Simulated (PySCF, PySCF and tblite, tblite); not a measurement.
# C8H15+: a path driven as a shift of bonds, and NMR exchange, part 2 of 2

PySCF and tblite. Atoms count from 0. The steps go on from the part before.

## (10) Shieldings, end: revPBE/pcSseg-1

The job: settings as JSON, then the geometry in Å.

```
{"job": {"kind": "nmr", "xc": "revPBE", "basis": "pcSseg-1", "pop": false}, "charge": 1, "multiplicity": 1}
C      1.580475     0.828653     0.055101
C      1.658695    -0.601833    -0.025342
C      0.746360    -1.515245     0.577213
C     -0.317079    -1.793623    -0.572935
C     -1.087032    -0.584786    -1.074576
C     -1.652406     0.342141     0.007255
C     -0.857051     1.631972     0.220474
C      0.505501     1.486401     0.911329
H      1.593414     1.259259    -0.959454
H      2.583681     1.128684     0.413195
H      2.431804    -1.012727    -0.668292
H      1.189598    -2.483904     0.803922
H      0.208054    -1.109329     1.430112
H     -1.003256    -2.501002    -0.104577
H      0.176762    -2.294955    -1.405127
H     -0.489195    -0.003702    -1.778784
H     -1.919441    -0.998437    -1.650830
H     -1.768068    -0.194524     0.949708
H     -2.654405     0.649903    -0.295026
H     -1.461120     2.294028     0.842037
H     -0.722971     2.131916    -0.740552
H      0.848910     2.493458     1.152569
H      0.385494     0.954435     1.855484
```

Standard output:

```text
coarse grid: 17992 points
cycle   1  E = -313.2759965886  dE =  8.089e-01  |g| = 5.894e-01  |ddm| = 4.200e+00
cycle   2  E = -312.0439702963  dE =  1.232e+00  |g| = 1.870e+00  |ddm| = 2.314e+00
cycle   3  E = -313.3244342087  dE = -1.280e+00  |g| = 4.160e-01  |ddm| = 2.139e+00
cycle   4  E = -313.3728584411  dE = -4.842e-02  |g| = 9.053e-02  |ddm| = 4.495e-01
cycle   5  E = -313.3744970554  dE = -1.639e-03  |g| = 5.350e-02  |ddm| = 1.639e-01
cycle   6  E = -313.3751254981  dE = -6.284e-04  |g| = 2.128e-02  |ddm| = 7.276e-02
cycle   7  E = -313.3752436224  dE = -1.181e-04  |g| = 5.414e-03  |ddm| = 2.415e-02
cycle   8  E = -313.3752509866  dE = -7.364e-06  |g| = 1.921e-03  |ddm| = 6.802e-03
final grid: 170248 points
cycle   9  E = -313.4330029738  dE = -1.275e-04  |g| = 1.592e-02  |ddm| = 6.201e-02
cycle  10  E = -313.4328991441  dE =  1.038e-04  |g| = 2.551e-02  |ddm| = 3.457e-02
cycle  11  E = -313.4330663301  dE = -1.672e-04  |g| = 3.591e-03  |ddm| = 2.325e-02
cycle  12  E = -313.4330695763  dE = -3.246e-06  |g| = 1.285e-03  |ddm| = 4.535e-03
cycle  13  E = -313.4330700399  dE = -4.636e-07  |g| = 1.595e-04  |ddm| = 1.397e-03
cycle  14  E = -313.4330700443  dE = -4.324e-09  |g| = 9.620e-05  |ddm| = 2.233e-04
cycle  15  E = -313.4330700466  dE = -2.373e-09  |g| = 2.176e-05  |ddm| = 1.015e-04
cycle  16  E = -313.4330700468  dE = -1.289e-10  |g| = 5.536e-06  |ddm| = 2.740e-05
converged SCF energy = -313.4330700468

GIAO shielding tensors (ppm)
atom      isotropic    diamagn.    paramagn.     s11        s22        s33       span
  0 C      106.624     254.942    -148.319     48.030    122.655    149.186    101.156
  1 C     -134.484     258.724    -393.208   -360.557   -188.529    145.634    506.191
  2 C      114.724     255.717    -140.993     61.265    113.117    169.789    108.523
  3 C      115.378     250.944    -135.567     51.448    138.352    156.333    104.886
  4 C      143.541     250.693    -107.152    130.274    140.192    160.157     29.883
  5 C      144.885     249.344    -104.459    126.957    145.734    161.964     35.007
  6 C      138.206     248.141    -109.935    120.053    142.861    151.704     31.651
  7 C      149.501     250.403    -100.902    132.741    145.656    170.106     37.365
  8 H       26.960      29.980      -3.021     23.964     26.186     30.729      6.765
  9 H       26.722      26.133       0.589     21.728     25.450     32.987     11.258
 10 H       18.933      30.283     -11.350      8.169     23.284     25.344     17.175
 11 H       27.215      28.288      -1.073     24.131     24.546     32.967      8.836
 12 H       26.676      33.159      -6.482     23.501     27.630     28.898      5.397
 13 H       27.329      29.543      -2.214     22.347     26.934     32.707     10.360
 14 H       28.203      30.196      -1.992     23.009     27.786     33.816     10.807
 15 H       30.514      33.392      -2.878     28.468     29.652     33.421      4.953
 16 H       29.288      29.421      -0.132     23.730     28.097     36.039     12.309
 17 H       29.933      32.452      -2.519     27.362     29.156     33.280      5.918
 18 H       29.044      29.582      -0.538     23.329     27.987     35.815     12.486
 19 H       29.211      29.191       0.020     23.812     28.046     35.775     11.963
 20 H       29.940      31.179      -1.239     25.651     29.185     34.983      9.332
 21 H       29.131      28.886       0.245     23.932     27.610     35.850     11.918
 22 H       29.378      31.922      -2.545     26.802     27.805     33.525      6.723
```

Run time: 53 s. Hardware: 1 thread of Arm Neoverse V2, shared host; peak memory 0.75 GiB.

In short: HOMO -11.66 eV, LUMO -9.28 eV.

## (11) Barriers, rates and exchange

The job: settings as JSON, then the geometry in Å.

```
{"job": {"smiles": "[CH+]1CCCCCCC1", "charge": 1, "mult": 1, "motion": "shift", "what": "1,2-shift in a cation", "atoms": [9, 1, 0], "drives": [{"terms": [["d", [9, 1], 1], ["d", [9, 0], -1]], "neg": true, "n": 14}], "study": "path", "level": {"kind": "nmr", "xc": "revPBE", "basis": "pcSseg-1"}, "fields": [90, 500, 600], "first": 3, "seed": 614, "kind": "path"}, "charge": 1, "multiplicity": 1}
C      1.060653     0.723852    -0.409414
C      1.790208    -0.499363     0.049247
C      0.798547    -1.537169     0.590332
C     -0.277546    -1.774275    -0.477040
C     -0.878782    -0.472440    -0.904522
C     -1.697789     0.306504     0.085413
C     -1.123317     1.720227     0.247214
C      0.360301     1.575198     0.611399
H      1.554533     1.285510    -1.202593
H      2.488417    -0.228438     0.844321
H      2.368941    -0.929562    -0.769756
H      1.315336    -2.467998     0.814835
H      0.344301    -1.181309     1.514213
H     -1.057969    -2.413265    -0.057888
H      0.155433    -2.295581    -1.332344
H      0.125097     0.230332    -1.043549
H     -1.266625    -0.455845    -1.923254
H     -1.706062    -0.189165     1.056583
H     -2.726954     0.386325    -0.268321
H     -1.656149     2.260943     1.026947
H     -1.229971     2.279217    -0.683839
H      0.811918     2.568180     0.636511
H      0.442726     1.135107     1.605582
```

Standard output:

```text
stationary points (kcal/mol above the start)
  n  kind          group   xTB      DFT    lowest mode
  0  minimum      Cs       0.00     0.00     158.3
  1  saddle       C1      26.18    14.68    -639.3
  2  minimum      C1      19.07     9.50      89.7

GFN2-xTB energies: T/K, barrier G, reaction G (kcal/mol), k forward, k back (1/s)
 150.00    23.67    17.50   2.07e-22   3.22e+03
 200.00    23.56    17.33   1.49e-13   6.38e+05
 250.00    23.44    17.12   3.37e-08   1.56e+07
 298.15    23.31    16.90   0.000102   1.24e+08
 350.00    23.16    16.64     0.0504   6.21e+08
 400.00    23.01    16.38       4.44   1.98e+09
 500.00    22.73    15.84   2.43e+03   1.02e+10

revPBE/pcSseg-1 + D3(BJ) energies: T/K, barrier G, reaction G (kcal/mol), k forward, k back (1/s)
 150.00    12.16     7.93    1.2e-05   2.17e+06
 200.00    12.06     7.76      0.558   8.44e+07
 250.00    11.93     7.55        386   7.76e+08
 298.15    11.80     7.33   2.78e+04    3.3e+09
 350.00    11.65     7.08   7.72e+05   1.01e+10
 400.00    11.51     6.82   8.59e+06   2.28e+10
 500.00    11.22     6.28    2.6e+08   7.18e+10
```

Barriers by level (kcal/mol; entropies in cal/(mol K)). Zero-point and thermal terms come from xTB in every row. ΔG‡ leaves symmetry out; the rate counts equivalent paths (a factor of 2); effective ΔG‡, where given, is the barrier that would give that rate by Eyring's equation alone:

| level | ΔE‡ | with zero-point | ΔH‡ | ΔS‡ | ΔG‡ (298 K) | ΔE of reaction | k at 298 K (1/s) | effective ΔG‡ |
| --- | --- | --- | --- | --- | --- | --- | --- | --- |
| GFN2-xTB | 26.18 | 23.79 | 24.19 | 2.9 | 23.31 | 19.07 | 0.0001 | 22.90 |
| revPBE/pcSseg-1 + D3(BJ) | 14.67 | 12.28 | 12.68 | 2.9 | 11.80 | 9.50 | 2.8e+04 | 11.39 |

Sites that the driver pairs across this motion, and where their lines would merge (no couplings; faster rotations or exchange between molecules can average them sooner):

| nucleus | sites: shielding (ppm) | proton frequency (MHz) | spread (Hz) | coalescence (K) | lines at 298 K |
| --- | --- | --- | --- | --- | --- |
| ¹³C | C1, C3: 143.6; C1 (end): -134.5; C3 (end): 115.4 | 600 | 41964 | not given | – |
| ¹³C | C0, C4: 9.3; C0 (end): 106.6; C4 (end): 143.5 | 600 | 20263 | not given | – |
| ¹H | H15: 43.51; H15 (end): 30.51 | 600 | 7798 | not given | – |
| ¹H | H10, H14: 29.84; H10 (end): 18.93; H14 (end): 28.20 | 600 | 6542 | not given | – |
| ¹H | H8, H16: 23.18; H8 (end): 26.96; H16 (end): 29.29 | 600 | 3668 | not given | – |
| ¹³C | C6: 114.9; C6 (end): 138.2 | 600 | 3517 | not given | – |
| ¹³C | C2: 129.7; C2 (end): 114.7 | 600 | 2257 | not given | – |
| ¹H | H9, H13: 29.15; H9 (end): 26.72; H13 (end): 27.33 | 600 | 1458 | not given | – |

A dash: the driver gave no coalescence for this row (it judged the minor form too scarce).

Rows that set an atom against itself at the end compare its shielding in the two forms.

## (12) What came out

The summary covers parts 1 to 2.

| quantity | value |
| --- | --- |
| barrier (revPBE/pcSseg-1 + D3(BJ)) | ΔE‡ 14.7, ΔG‡(298 K) 11.8 kcal/mol |
| barrier (GFN2-xTB) | ΔE‡ 26.2 kcal/mol |
| rate at 298 K | 2.8e+04 s⁻¹ |
| end of the path | 9.5 kcal/mol from the start |

In words: The barrier is 14.7 kcal/mol at the DFT level (xTB: 26.2); with thermal terms and the count of paths the DFT value gives a rate of 2.8e+04 s⁻¹ at 298 K. An error of 1.4 kcal/mol changes that rate tenfold.
